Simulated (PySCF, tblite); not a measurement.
# C3H9BrGeSi: geometry, infrared bands and NMR shifts

Aim: predict the infrared bands and NMR shifts of C3H9BrGeSi (`C=C(Br)[Si@H](C)[GeH3]`).

The runs use tblite 0.8.0 and PySCF 2.14.0, with density-fitted response routines of our own; the level of theory stands in each step. All values are computed, except where a source is named. Atoms count from 0, in the outputs and in this text.

**1. The starting structure**

15 atoms, charge 0, multiplicity 1; geometry from: force field or distance geometry start.

Bonds of the start (Å): C0–C1 1.33, C1–Br2 1.93, C1–Si3 1.85, Si3–C4 1.87, Si3–Ge5 2.30, C0–H6 1.08, C0–H7 1.08, Si3–H8 1.48, C4–H9 1.11, C4–H10 1.11, C4–H11 1.11, Ge5–H12 1.55, Ge5–H13 1.55, Ge5–H14 1.56.

**2. Geometry optimisation with GFN2-xTB**

The job: settings as JSON, then the geometry in Å.

```
{"job": {"kind": "relax", "xc": "GFN2-xTB", "basis": "xTB"}, "charge": 0, "multiplicity": 1}
C      1.914300    -0.644200    -0.882600
C      1.495800    -0.478500     0.370000
Br     2.742600    -0.729400     1.823500
Si    -0.248500    -0.017900     0.756400
C     -1.402400    -1.342600     0.122200
Ge    -0.757900     1.998500    -0.234400
H      2.935500    -0.906100    -1.101100
H      1.224500    -0.500300    -1.706900
H     -0.412800     0.089800     2.221700
H     -2.452100    -1.067700     0.363200
H     -1.156800    -2.316100     0.583800
H     -1.291300    -1.425200    -0.984100
H     -2.226300     2.379100     0.099000
H     -0.567300     1.868300    -1.768200
H      0.198300     3.100400     0.315500
```

Command:

```bash
$ OMP_NUM_THREADS=1 python probes_run.py task.json out
```

One launch serves the whole session: the jobs run in the order shown.

What it wrote:

```text
step      E/eV     max force
  0    -508.64841    1.426
  1    -508.73428    0.797
  2    -508.78850    0.658
  3    -508.82226    0.510
  4    -508.86297    0.479
  5    -508.87483    0.349
  6    -508.89246    0.385
  7    -508.90168    0.379
  8    -508.91130    0.321
  9    -508.91532    0.216
 10    -508.91770    0.149
 11    -508.91943    0.182
 12    -508.92162    0.187
 13    -508.92336    0.127
 14    -508.92435    0.085
 15    -508.92479    0.060
 16    -508.92508    0.053
 17    -508.92537    0.050
 18    -508.92565    0.051
 19    -508.92596    0.061
 20    -508.92629    0.063
 21    -508.92659    0.061
 22    -508.92679    0.039
 23    -508.92690    0.036
 24    -508.92699    0.031
 25    -508.92711    0.046
 26    -508.92723    0.041
 27    -508.92734    0.024
 28    -508.92743    0.026
 29    -508.92755    0.040
 30    -508.92770    0.053
 31    -508.92784    0.038
 32    -508.92792    0.018
 33    -508.92797    0.018
 34    -508.92804    0.035
 35    -508.92815    0.051
 36    -508.92830    0.049
 37    -508.92845    0.031
 38    -508.92855    0.023
 39    -508.92863    0.030
 40    -508.92872    0.039
 41    -508.92884    0.031
 42    -508.92895    0.030
 43    -508.92906    0.030
 44    -508.92916    0.043
 45    -508.92928    0.050
 46    -508.92940    0.039
 47    -508.92950    0.024
 48    -508.92957    0.021
 49    -508.92962    0.021
 50    -508.92968    0.024
 51    -508.92975    0.021
 52    -508.92982    0.022
 53    -508.92988    0.022
 54    -508.92993    0.025
 55    -508.92999    0.025
 56    -508.93007    0.035
 57    -508.93019    0.038
 58    -508.93035    0.034
 59    -508.93050    0.033
 60    -508.93067    0.034
 61    -508.93093    0.062
 62    -508.93150    0.107
 63    -508.93265    0.171
 64    -508.93435    0.200
 65    -508.93609    0.293
 66    -508.93852    0.191
 67    -508.94146    0.157
 68    -508.94228    0.085
 69    -508.94372    0.083
 70    -508.94481    0.231
 71    -508.94682    0.110
 72    -508.94864    0.068
 73    -508.95133    0.104
 74    -508.95243    0.072
 75    -508.95358    0.074
 76    -508.95479    0.098
 77    -508.95588    0.125
 78    -508.95628    0.195
 79    -508.95883    0.140
 80    -508.96053    0.111
 81    -508.96271    0.105
 82    -508.96424    0.115
 83    -508.96610    0.086
 84    -508.96757    0.125
 85    -508.96778    0.147
 86    -508.96929    0.055
 87    -508.96960    0.057
 88    -508.97007    0.037
 89    -508.97067    0.045
 90    -508.97161    0.064
 91    -508.97285    0.075
 92    -508.97414    0.132
 93    -508.97217    0.256
 94    -508.97569    0.118
 95    -508.97652    0.123
 96    -508.98041    0.110
 97    -508.98153    0.088
 98    -508.98223    0.060
 99    -508.98273    0.044
100    -508.98296    0.045
101    -508.98335    0.085
102    -508.98379    0.096
103    -508.98421    0.068
104    -508.98448    0.033
105    -508.98468    0.034
106    -508.98482    0.029
107    -508.98491    0.018
108    -508.98496    0.015
109    -508.98499    0.013
110    -508.98502    0.012
111    -508.98505    0.016
112    -508.98509    0.015
113    -508.98513    0.015
114    -508.98515    0.012
115    -508.98517    0.009
```

The steps of the relaxation: (not every step is listed)

```tsv
step	energy from step 0 (eV)	largest force (eV/Å)
0	0.0000	1.4256
1	-0.0859	0.7973
2	-0.1401	0.6580
3	-0.1739	0.5102
4	-0.2146	0.4794
5	-0.2264	0.3489
6	-0.2441	0.3853
7	-0.2533	0.3791
8	-0.2629	0.3206
18	-0.2772	0.0512
28	-0.2790	0.0259
38	-0.2801	0.0230
48	-0.2812	0.0207
58	-0.2819	0.0340
68	-0.2939	0.0847
78	-0.3079	0.1953
88	-0.3217	0.0368
98	-0.3338	0.0598
108	-0.3365	0.0154
110	-0.3366	0.0117
111	-0.3366	0.0158
112	-0.3367	0.0154
113	-0.3367	0.0149
114	-0.3367	0.0119
115	-0.3368	0.0086
```

Distances of close pairs at the start and the end, largest changes first:

```tsv
bond	before (Å)	after (Å)	change (Å)
Ge5–H14	1.559	1.498	-0.061
Ge5–H12	1.553	1.498	-0.055
C1–Si3	1.845	1.899	+0.054
Ge5–H13	1.551	1.500	-0.051
Si3–Ge5	2.304	2.343	+0.039
Si3–C4	1.868	1.899	+0.031
C4–H11	1.115	1.088	-0.027
C4–H9	1.112	1.087	-0.025
```

The end geometry stands in the next job.

**3. Infrared spectrum with GFN2-xTB**

The job: settings as JSON, then the geometry in Å.

```
{"job": {"kind": "ir", "xc": "GFN2-xTB", "basis": "xTB"}, "charge": 0, "multiplicity": 1}
C      2.245102    -0.122509    -0.721191
C      1.449706    -0.675227     0.176207
Br     2.002934    -2.300520     1.041385
Si    -0.243490    -0.032869     0.746126
C     -1.517485    -1.411969     0.461497
Ge    -0.780473     1.888893    -0.482077
H      3.201542    -0.529950    -1.008193
H      1.942922     0.791680    -1.211282
H     -0.111554     0.252290     2.183815
H     -2.504579    -1.091306     0.783137
H     -1.262304    -2.311636     1.014201
H     -1.582203    -1.675724    -0.592104
H     -2.207241     2.309949    -0.306980
H     -0.631254     1.793173    -1.971814
H     -0.006038     3.123713    -0.134639
```

What it wrote:

```text
mode    cm-1     km/mol
  1      25.5      2.34
  2      56.6      0.83
  3      87.3      2.46
  4     112.3      0.21
  5     118.0      0.14
  6     133.8      4.42
  7     151.3      3.71
  8     308.5     14.51
  9     338.2     29.25
 10     366.3      7.23
 11     374.2     35.13
 12     392.6     15.85
 13     466.6      0.70
 14     598.2    125.11
 15     632.3    257.24
 16     672.8     19.02
 17     711.6     40.21
 18     761.3     54.22
 19     796.9    647.49
 20     815.1     81.54
 21     836.1     54.21
 22     891.6     62.50
 23     893.2    114.62
 24     901.6    102.15
 25    1058.8     13.76
 26    1360.6     17.88
 27    1385.0     10.74
 28    1465.9      1.02
 29    1468.9      3.17
 30    1650.3     30.58
 31    1946.3    220.02
 32    2030.7    454.31
 33    2043.5    478.59
 34    2182.0    285.82
 35    3016.6     13.11
 36    3033.1     13.11
 37    3038.2     23.09
 38    3057.6      7.81
 39    3099.7     27.35
```

The strongest bands and the atoms that carry them (share of the mass-weighted mode):

```tsv
cm⁻¹	km/mol	atoms
598	125.1	H8 81 %
632	257.2	H8 80 %
797	647.5	H10 22 %, H14 17 %, H13 16 %, H12 15 %
893	114.6	H13 44 %, H14 31 %, H12 16 %
1946	220.0	H13 43 %, H14 31 %, H12 26 %
2031	454.3	H13 54 %, H14 35 %
2044	478.6	H12 63 %, H14 33 %
2182	285.8	H8 97 %
```

**4. Nuclear shieldings: PBE0/pcSseg-1**

Same as in step 3 but for these lines:

```diff
@@ -1,2 +1,2 @@
-{"job": {"kind": "ir", "xc": "GFN2-xTB", "basis": "xTB"}, "charge": 0, "multiplicity": 1}
+{"job": {"kind": "nmr", "xc": "PBE0", "basis": "pcSseg-1"}, "charge": 0, "multiplicity": 1}
 C      2.245102    -0.122509    -0.721191
```

Level: GIAO PBE0/pcSseg-1 NMR shielding, non-relativistic, gas phase.

What it wrote:

```text
coarse grid: 58952 points
cycle   1  E = -5058.9459690560  dE = -1.504e+00  |g| = 1.117e+00  |ddm| = 3.714e+00
cycle   2  E = -5058.9288551718  dE =  1.711e-02  |g| = 9.408e-01  |ddm| = 8.975e-01
cycle   3  E = -5059.0150492162  dE = -8.619e-02  |g| = 1.813e-01  |ddm| = 6.506e-01
cycle   4  E = -5059.0195590636  dE = -4.510e-03  |g| = 6.742e-02  |ddm| = 1.741e-01
cycle   5  E = -5059.0206144213  dE = -1.055e-03  |g| = 1.650e-02  |ddm| = 6.242e-02
cycle   6  E = -5059.0206741267  dE = -5.971e-05  |g| = 2.054e-03  |ddm| = 1.486e-02
cycle   7  E = -5059.0206750225  dE = -8.958e-07  |g| = 1.066e-03  |ddm| = 3.428e-03
final grid: 120016 points
cycle   8  E = -5059.0206809623  dE =  2.188e-07  |g| = 1.449e-03  |ddm| = 2.979e-03
cycle   9  E = -5059.0206803701  dE =  5.921e-07  |g| = 2.094e-03  |ddm| = 3.702e-03
cycle  10  E = -5059.0206814947  dE = -1.125e-06  |g| = 1.390e-04  |ddm| = 2.226e-03
cycle  11  E = -5059.0206814986  dE = -3.918e-09  |g| = 2.121e-05  |ddm| = 1.072e-04
cycle  12  E = -5059.0206814987  dE = -1.146e-10  |g| = 6.817e-06  |ddm| = 2.926e-05
converged SCF energy = -5059.0206814987

GIAO shielding tensors (ppm)
atom      isotropic    diamagn.    paramagn.     s11        s22        s33       span
  0 C       45.406     252.834    -207.429    -70.421     66.276    140.362    210.783
  1 C       30.177     259.822    -229.645    -74.685     46.238    118.978    193.663
  2 Br    1962.193    3121.818   -1159.626   1338.223   1713.574   2834.781   1496.559
  3 Si     378.173     880.191    -502.017    335.002    390.718    408.800     73.798
  4 C      189.902     252.971     -63.069    183.405    191.990    194.311     10.905
  5 Ge    1715.529    2759.254   -1043.724   1687.246   1710.277   1749.065     61.819
  6 H       25.212      29.349      -4.136     22.035     22.692     30.910      8.875
  7 H       25.425      32.375      -6.950     22.337     23.751     30.186      7.849
  8 H       26.971      28.347      -1.376     23.374     26.039     31.499      8.125
  9 H       31.515      29.560       1.956     26.299     28.874     39.373     13.074
 10 H       30.590      29.250       1.340     24.491     29.876     37.403     12.912
 11 H       31.369      31.043       0.326     27.751     28.827     37.529      9.778
 12 H       28.755      29.973      -1.218     21.866     23.242     41.158     19.293
 13 H       28.594      30.883      -2.288     22.092     23.437     40.254     18.161
 14 H       28.602      30.174      -1.572     21.915     22.903     40.990     19.075
```

Wall time 2.1 min (1 thread of Intel Xeon at 2.50GHz, shared host); peak memory 0.91 GiB.

The references, computed at this level on geometries of the same kind, shield at (ppm): 1H TMS 31.72, 13C TMS 186.9, 29Si TMS 349.2, 73Ge GeMe4 1331, 79Br HBr 2622. Their shielding less the atom's gives the shift. The references are single molecules in the gas phase. Atoms listed in one row are averaged.

```tsv
atoms	environment	σ (ppm)	δ (ppm)
C1	fully substituted alkene carbon	30.2	156.7
C0	terminal =CH2 carbon	45.4	141.5
C4	methyl carbon bonded to Si	189.9	-3.0
H6	hydrogen on a terminal =CH2 carbon	25.21	6.50
H7	hydrogen on a terminal =CH2 carbon	25.42	6.29
H8	hydrogen on a silicon bonded to 2 C, Ge	26.97	4.75
H12, H13, H14	hydrogen on a germanium bonded to Si	28.65	3.07
H9, H10, H11	hydrogen on a methyl carbon bonded to Si	31.16	0.56
Br2	bromine bonded to C	1962	660
Si3	silicon bonded to 2 C, Ge, H	378.2	-29.0
Ge5	germanium bonded to Si, 3 H	1716	-385
```

Charges from the same density, by scheme (e):

```tsv
atoms	Mulliken	IAO	Hirshfeld	ESP fit
C0	-0.05	-0.29	-0.10	-0.21
C1	-0.51	-0.30	-0.09	-0.29
Br2	-0.11	-0.02	-0.02	-0.03
Si3	0.83	0.66	0.28	0.58
C4	-0.62	-0.70	-0.21	-0.56
Ge5	-0.26	0.15	0.19	-0.02
```

Mayer bond orders: C0–C1 1.93, C1–Br2 1.03, C1–Si3 0.75, Si3–C4 0.97, Si3–Ge5 0.87.

The fields below are evaluated on a grid from the run's orbitals.

Frontier orbitals at PBE0/pcSseg-1, with the share of their density that lies nearest to each atom:

```tsv
orbital	energy (eV)	lies on
HOMO	-7.51	Br2 51 %; C0 24 %; C1 16 %
LUMO	-0.70	C0, C1 about 30 % each; H6, H7 about 8 % each; Si3 6 %
```

ELF in a plane through or near 7 of the atoms.

Ten even steps from ' ' (0.00) to '@' (1.00):
```
                                                        
                                                        
                            ..                          
                  ::..  ::%%@@@@==                      
              ::@@@@@@++**@@@@@@##    --==::..          
              ++@@@@@@%%##@@@@@@++  ::**##**--::        
              --@@@@@@##++==##++    **%%%%%%##**--..    
                ..==++**%%%%##::  ..++##++**%%%%**::    
                    ..++##**==------==**++##%%%%##--    
        ++####++::::==**--..::##%%++++++==**####++::    
      ++@@@@@@@@**--==%%%%++==****==**++                
      ##@@@@@@@@--====::**==..  --##++++****::          
      ==@@@@@@##..####::--..  ::####--==@@@@@@%%        
        ::----::::....--::    %%@@@@##**@@@@@@##        
                ::----::..    ##@@@@++..::++--          
                ........      ..####..                  
                                                        
                                                        
                                                        
                                                        
```
The map spans 11.4 Å across and 10.8 Å up, centred on the molecule. Atoms in the plane (x, y in Å): C0 (2.0, -1.3), C4 (-0.5, 2.0), Ge5 (-1.7, -1.3), H7 (1.2, -2.0), H9 (-1.5, 2.4), H10 (0.2, 2.8), H12 (-3.1, -0.8).

log10 of the density (e/Å³) in the same plane.

Ten even steps from '0' (-4.0) to '9' (1.4):
```
0000000000000000000000000000
0000000000001110000000000110
0000000011223332210000011110
0000000123444554322222111110
0000001345666776533444332110
0000002356777776544555443210
0000002356779776545666654320
0000012345677765556777665320
0001223334566666666777665421
0012344445566666777666554320
0023456666666666777755443210
0123567779976555678766442100
0123456679976545679877543100
0012344567765445777666542100
0001233455554445565544331000
0001123344443333444332210000
0000012233332211222111000000
0000000112211000000000000000
0000000000000000000000000000
0000000000000000000000000000
```
The map spans 11.4 Å across and 10.8 Å up, centred on the molecule. Atoms in the plane (x, y in Å): C0 (2.0, -1.3), C4 (-0.5, 2.0), Ge5 (-1.7, -1.3), H7 (1.2, -2.0), H9 (-1.5, 2.4), H10 (0.2, 2.8), H12 (-3.1, -0.8).

On the surface of density 0.002 e/bohr³ the electrostatic potential runs from -0.57 V near Br2 to 1.03 V near H7.

**5. What came out**

| quantity | value |
| --- | --- |
| strongest single infrared mode (GFN2-xTB) | 797 cm⁻¹, 647 km/mol |
| zero-point energy (GFN2-xTB) | 61.9 kcal/mol |
| 13C shifts against TMS (PBE0/pcSseg-1) | 156.7, 141.5, -3.0 ppm |
| 1H shifts against TMS (PBE0/pcSseg-1, means over atoms taken as alike) | 6.50, 6.29, 4.75, 3.07, 0.56 ppm |
| 79Br shifts against HBr (PBE0/pcSseg-1) | 660 ppm |
| 29Si shifts against TMS (PBE0/pcSseg-1) | -29.0 ppm |
| 73Ge shifts against GeMe4 (PBE0/pcSseg-1) | -385 ppm |
| surface potential, least and greatest | -0.57 V and 1.03 V |

**Reading.** The optimisation took 115 steps and gained 0.337 eV; among the close pairs (by a distance rule), Ge5–H14 changed most, from 1.559 to 1.498 Å. No mode is imaginary among the 39: a minimum at this level. The strongest single mode, at 797 cm⁻¹, has its largest shares on H10, H14, H13 and H12 (the list is cut at 4 atoms). GFN2-xTB is a fitted tight-binding method: band positions and strengths are rough. Its intensities can rank the bands wrongly. C1 stands next to heavy halogen, whose spin-orbit shielding this run leaves out, so the computed shift lies too far downfield, most of all for carbon beside Br or I. The most deshielded carbon is C1 (fully substituted alkene carbon), at 156.7 ppm: as expected for a trigonal carbon in a double bond. At PBE0/pcSseg-1: Shielding is most anisotropic at Br2 (span 1497 ppm, paramagnetic term -1160 ppm). By nearest atom (PBE0/pcSseg-1), the HOMO sits on Br2 51 %; C0 24 % and the LUMO on C0, C1 about 30 % each; H6, H7 about 8 % each. Spin-orbit coupling is left out, which matters for shieldings and couplings at and beside the heavy atoms.
